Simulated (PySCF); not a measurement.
# Au(CO)I (CAuIO): a look at the electrons

For Au(CO)I (CAuIO), the scripts below compute its lowest excited states and localise its valence orbitals.

The runs use PySCF 2.14.0; levels as typed in each script, gas phase, geometry from GFN2-xTB.

**1. Where the work starts**

4 atoms, charge 0, spin multiplicity 1.

Bond lengths: Au1–C2 1.866 Å, Au1–I4 2.501 Å, C2–O3 1.132 Å. Angles: C2–Au1–I4 179.0°, Au1–C2–O3 177.4°.

As a file:

```xyz
4

Au    0.6669   -0.0133    0.0000
C     2.5333    0.0001    0.0000
O     3.6633    0.0597    0.0000
I    -1.8338    0.0108    0.0000
```

**2. Excited states (CAM-B3LYP/def2-tzvp)**

Contents of input.py:

```python
import numpy as np
from pyscf import gto, scf, dft, tdscf
from pyscf.scf import atom_ks, atom_hf
from scipy.linalg import block_diag

def solve(mol, dm0=None, hcore=None):
    mf = (dft.UKS if mol.spin else dft.RKS)(mol, xc='camb3lyp')
    mf.grids.level = 3
    mf = mf.density_fit(auxbasis='def2-universal-jkfit')
    mf.conv_tol, mf.max_cycle = 1e-8, 80
    if hcore is not None:
        mf.get_hcore = lambda *args: hcore
    mf.kernel(dm0)
    if not mf.converged:
        mf = mf.newton().run(mf.mo_coeff, mf.mo_occ, max_cycle=30)
    assert mf.converged, 'SCF not converged'
    return mf

mol = gto.M(atom='''
Au     0.66693    -0.01332     0.00000
C      2.53331     0.00012     0.00000
O      3.66330     0.05975     0.00000
I     -1.83384     0.01082     0.00000
''', basis='def2-tzvp', ecp={'Au': 'def2-tzvp', 'I': 'def2-tzvp'}, charge=0, spin=0, verbose=4)
mf = solve(mol)
td = mf.TDA()
td.nstates, td.singlet, td.conv_tol = 4, True, 1e-5
td.kernel()
td.analyze()
x, y = np.array([p[0] for p in td.xy]), np.array([p[1] + 0 * p[0] for p in td.xy])
f, mu = td.oscillator_strength(), td.transition_dipole()
nto = [td.get_nto(state=i + 1, verbose=4) for i in range(len(td.e))]
# spherically averaged free atoms, for the promolecule
atom_ks.AtomSphAverageRKS.init_guess_by_vsap = lambda self, mol=None: self.init_guess_by_minao(mol)  # core potentials
atm = atom_ks.get_atm_nrks(mol, xc='camb3lyp')
pro = block_diag(*[(atm[a[0]][2] * atm[a[0]][3]) @ atm[a[0]][2].T for a in mol._atom])
np.savez('result.npz', e=td.e, f=f, ok=td.converged, w=[n[0] for n in nto], nto=[n[1] for n in nto], x=x, y=y, c=mf.mo_coeff, occ=mf.mo_occ, eps=mf.mo_energy, pro=pro, mu=mu)
```

Command:

```bash
OMP_NUM_THREADS=1 python input.py
```

**4. Localised orbitals (wB97X/def2-svp)**

Contents of input.py:

```python
import numpy as np
from pyscf import gto, scf, dft, lo
from pyscf.data.elements import chemcore

def solve(mol, dm0=None, hcore=None):
    mf = (dft.UKS if mol.spin else dft.RKS)(mol, xc='wb97x')
    mf.grids.level = 3
    mf = mf.density_fit(auxbasis='def2-universal-jkfit')
    mf.conv_tol, mf.max_cycle = 1e-8, 80
    if hcore is not None:
        mf.get_hcore = lambda *args: hcore
    mf.kernel(dm0)
    if not mf.converged:
        mf = mf.newton().run(mf.mo_coeff, mf.mo_occ, max_cycle=30)
    assert mf.converged, 'SCF not converged'
    return mf

mol = gto.M(atom='''
Au     0.66693    -0.01332     0.00000
C      2.53331     0.00012     0.00000
O      3.66330     0.05975     0.00000
I     -1.83384     0.01082     0.00000
''', basis='def2-svp', ecp={'Au': 'def2-svp', 'I': 'def2-svp'}, charge=0, spin=0, verbose=4)
mf = solve(mol)
occ_all = mf.mo_coeff[:, mf.mo_occ > 0]
occ = occ_all[:, chemcore(mol):]
bo = lo.Boys(mol, occ)
loc = bo.kernel()
for _ in range(5):
    new, stable = bo.stability(return_status=True)
    if stable:
        break
    loc = bo.kernel(new)
fock, s = mf.get_fock(), mf.get_ovlp()
ortho = lo.orth_ao(mol, 'meta_lowdin')
labels = mol.ao_labels(fmt=None)
vir = loc[:, :0]
both = np.hstack([loc, vir])
p = (ortho.T @ s @ both) ** 2
pop = np.array([p[[l[0] == a for l in labels]].sum(0) for a in range(mol.natm)])
spd = np.array([[p[[l[0] == a and l[2][-1] == k for l in labels]].sum(0) for k in 'spd'] for a in range(mol.natm)])
eps = np.einsum('pi,pq,qi->i', both, fock, both)
for i in np.argsort(eps):
    top = np.argsort(-pop[:, i])[:3]
    print('%3d %s %9.4f Eh ' % (i + 1, 'occ' if i < loc.shape[1] else 'vir', eps[i]), '  '.join('%s%d %.3f' % (mol.atom_symbol(a), a + 1, pop[a, i]) for a in top))
np.savez('result.npz', c=both, nocc=loc.shape[1], pop=pop, spd=spd, eps=eps, e=mf.e_tot)
```

(Steps that only read results are left out.)

Before running it: what results should come out? Wanted: lowest singlet excitation.

As calculated:

```
                                                 quantity    value
          lowest singlet excitation (CAM-B3LYP/def2-tzvp)  4.40 eV
localised occupied orbitals above −45 eV (wB97X/def2-svp)       17
```

In words: All values hold at the given geometry, in the gas phase.

Of two timed runs behind this (inputs of 4 atoms), the shorter took 9.1 s of wall time and the longer 6 min, on one thread of Arm Neoverse V2. The hosts were shared with other jobs, which can slow a run.
